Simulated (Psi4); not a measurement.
# CH2FNOSn (SMILES O=C=[N][SnH2][F]) at wB97X-D/def2-TZVP (density fitting, core potential, sweep point 6)

What is the vertical electron affinity of CH2FNOSn at wB97X-D/def2-TZVP (density fitting, core potential, sweep point 6)? 

The results are computed with Psi4 1.11.

4 further runs of the same task are left out: 4 set aside as unsound or not needed.

## (1) The system as given

The species is CH2FNOSn (7 atoms), meant as a singlet with charge 0. SMILES: `O=C=[N][SnH2][F]`. The shape is that of a PBE0-D4/def2-TZVP optimisation. This is one conformer, not always the lowest.

Bond lengths: O1–C2 1.165 Å, C2–N3 1.203 Å, N3–Sn4 2.002 Å, Sn4–F5 1.915 Å, Sn4–H6 1.690 Å, Sn4–H7 1.694 Å. Angles: O1–C2–N3 176.3°, C2–N3–Sn4 138.7°, N3–Sn4–F5 104.6°, N3–Sn4–H6 107.3°, N3–Sn4–H7 109.3°, F5–Sn4–H6 107.1°, F5–Sn4–H7 106.4°, H6–Sn4–H7 120.9°.

## (2) A single-point energy at wB97X-D/def2-TZVP (density fitting, core potential, sweep point 6)

The input, calc.inp:

```
memory 1.6 GB

molecule {
  0 1
  O     -0.221700    -2.869300    -0.931600
  C     -0.121500    -1.906800    -0.283800
  N     -0.020900    -0.958200     0.449400
  Sn     0.157400     1.031600     0.318500
  F     -0.877100     1.510000    -1.220100
  H     -0.618600     1.696100     1.665200
  H      1.763800     1.428500    -0.043200
  units angstrom
  symmetry c1
}

set reference rks
set puream true
set scf_type df
set dft_radial_points 99
set dft_spherical_points 590

e, wfn = energy('wb97x-d/def2-TZVP', return_wfn=True)
print_variables()
```

Started as:

```
$ psi4 -n 1 calc.inp calc.out
```

calc.out:

```text
[...]
    !!!  WARNING: ECP capability is in beta. Please check occupations closely.  !!!
[...]
  Running in c1 symmetry.
[...]
  Nuclear repulsion =  244.264027025863868
[...]
  Multiplicity = 1
[...]
  Nalpha       = 27
  Nbeta        = 27
[...]
    Number of basis functions: 186
[...]
 WARNING: Atomic UHF is not converging! Try casting from a smaller basis or call Rob at CCMST.
   -------------------------
[...]
   @DF-RKS iter   1:  -483.23526472966893   -1.86431e+00   5.24764e-03 ADIIS/DIIS
[...]
   @DF-RKS iter   9:  -483.56805626766209   -9.29187e-08   6.02470e-07 DIIS
[...]
    Orbital Energies [Eh]
    ---------------------
    Doubly Occupied:
       1A    -24.769177     2A    -19.294349     3A    -14.453600
       4A    -10.422967     5A     -5.262386     6A     -3.600993
       7A     -3.599512     8A     -3.596667     9A     -1.259857
      10A     -1.211290    11A     -1.176965    12A     -1.169875
      13A     -1.168290    14A     -1.166963    15A     -1.149068
      16A     -1.027723    17A     -0.683328    18A     -0.602519
      19A     -0.558606    20A     -0.557794    21A     -0.549067
      22A     -0.500959    23A     -0.499224    24A     -0.475829
      25A     -0.445316    26A     -0.396732    27A     -0.385635
[...]
  @DF-RKS Final Energy:  -483.56805626766209
   => Energetics <=
    Nuclear Repulsion Energy =            244.2640270258638679
    One-Electron Energy =               -1232.0997164722020898
    Two-Electron Energy =                 539.2813546160664373
    DFT Exchange-Correlation Energy =     -35.0118422480090956
    Empirical Dispersion Energy =          -0.0018791893811859
    VV10 Nonlocal Energy =                  0.0000000000000000
    Total Energy =                       -483.5680562676620298
[...]
 Multipole Moments:
 ------------------------------------------------------------------------------------
     Multipole            Electronic (a.u.)      Nuclear  (a.u.)        Total (a.u.)
 ------------------------------------------------------------------------------------
 L = 1.  Multiply by 2.5417464519 to convert [e a0] to [Debye]
 Dipole X            :         10.8315822          -10.1364925            0.6950897
 Dipole Y            :         45.0635532          -44.1110157            0.9525375
 Dipole Z            :         19.3695956          -18.3843947            0.9852008
 Magnitude           :                                                    1.5365865
[...]
```

It took 40 s on 1 thread of Intel Xeon Platinum 8259CL at 2.50GHz (Skylake/Cascade Lake), shared host; peak memory 1.4 GiB.

## (3) The doublet anion at the same level

The input, input.inp:

```
memory 1.6 GB

molecule {
  -1 2
  O     -0.221700    -2.869300    -0.931600
  C     -0.121500    -1.906800    -0.283800
  N     -0.020900    -0.958200     0.449400
  Sn     0.157400     1.031600     0.318500
  F     -0.877100     1.510000    -1.220100
  H     -0.618600     1.696100     1.665200
  H      1.763800     1.428500    -0.043200
  symmetry c1
}

set {
  basis def2-TZVP
  reference uks
  puream true
  scf_type df
  dft_radial_points 99
  dft_spherical_points 590
  maxiter 100
}

energy_value = energy('wb97x-d')
print_variables()
```

Started as:

```
$ psi4 input.inp input.out -n 1
```

input.out:

```text
[...]
    !!!  WARNING: ECP capability is in beta. Please check occupations closely.  !!!
[...]
  Running in c1 symmetry.
[...]
  Nuclear repulsion =  244.264027025863868
[...]
  Multiplicity = 2
[...]
  Nalpha       = 28
  Nbeta        = 27
[...]
    Number of basis functions: 186
[...]
 WARNING: Atomic UHF is not converging! Try casting from a smaller basis or call Rob at CCMST.
   -------------------------
[...]
   @DF-UKS iter   1:  -483.04575867517070   -1.67480e+00   5.97636e-03 ADIIS/DIIS
[...]
   @DF-UKS iter  21:  -483.53840853440784   -2.71365e-07   4.91152e-07 DIIS
[...]
   @S^2 Observed:                7.515196373E-01
[...]
    Orbital Energies [Eh]
    ---------------------
    Alpha Occupied:
       1A    -24.549443     2A    -19.130956     3A    -14.280576
       4A    -10.247651     5A     -5.038730     6A     -3.377223
       7A     -3.375351     8A     -3.373159     9A     -1.052394
      10A     -1.046420    11A     -0.957113    12A     -0.947791
      13A     -0.945632    14A     -0.943903    15A     -0.929394
      16A     -0.851310    17A     -0.492750    18A     -0.444868
      19A     -0.397241    20A     -0.395915    21A     -0.357878
      22A     -0.300339    23A     -0.296246    24A     -0.272391
      25A     -0.247761    26A     -0.229361    27A     -0.213928
      28A      0.034878
    Alpha Virtual:
[...]
  @DF-UKS Final Energy:  -483.53840853440784
   => Energetics <=
    Nuclear Repulsion Energy =            244.2640270258638679
    One-Electron Energy =               -1242.6853629444210583
    Two-Electron Energy =                 550.0027157125048234
    DFT Exchange-Correlation Energy =     -35.1179091389743263
    Empirical Dispersion Energy =          -0.0018791893811859
    VV10 Nonlocal Energy =                  0.0000000000000000
    Total Energy =                       -483.5384085344078358
[...]
 Multipole Moments:
 ------------------------------------------------------------------------------------
     Multipole            Electronic (a.u.)      Nuclear  (a.u.)        Total (a.u.)
 ------------------------------------------------------------------------------------
 L = 1.  Multiply by 2.5417464519 to convert [e a0] to [Debye]
 Dipole X            :         10.4197396          -10.1364925            0.2832471
 Dipole Y            :         44.4041169          -44.1110157            0.2931013
 Dipole Z            :         18.8157183          -18.3843947            0.4313235
 Magnitude           :                                                    0.5934452
[...]
```

Run time: 2.1 min. Hardware: 1 thread of Intel Xeon Platinum 8259CL at 2.50GHz (Skylake/Cascade Lake), shared host; peak memory 1.4 GiB.

## (4) Outcome

At wB97X-D/def2-TZVP (density fitting, core potential, sweep point 6):

| quantity | value |
| --- | --- |
| singlet CH2FNOSn: total energy | -483.56806 Eh |
| singlet CH2FNOSn: dipole moment | 3.91 D |
| singlet CH2FNOSn: HOMO energy | -10.49 eV |
| singlet CH2FNOSn: LUMO energy | 0.64 eV |
| singlet CH2FNOSn: HOMO–LUMO gap | 11.14 eV |
| singlet CH2FNOSn: dispersion energy | -4.93 kJ/mol |
| doublet anion: total energy | -483.53841 Eh |
| doublet anion: HOMO energy (highest over α and β) | 0.95 eV |
| doublet anion: LUMO energy (lowest over α and β) | 5.58 eV |
| doublet anion: dispersion energy | -4.93 kJ/mol |
| doublet anion: ⟨S²⟩ | 0.752 |
| vertical electron affinity (to the doublet anion) | -0.807 eV |

What this shows: The anion lies 0.81 eV (18.6 kcal/mol) above the neutral: the electron isn't bound at this level, and such a value depends on the basis. Without diffuse functions anions come out too high. The HOMO (doublet anion) lies at positive energy, 0.95 eV; only total energies tell whether the electron is bound.
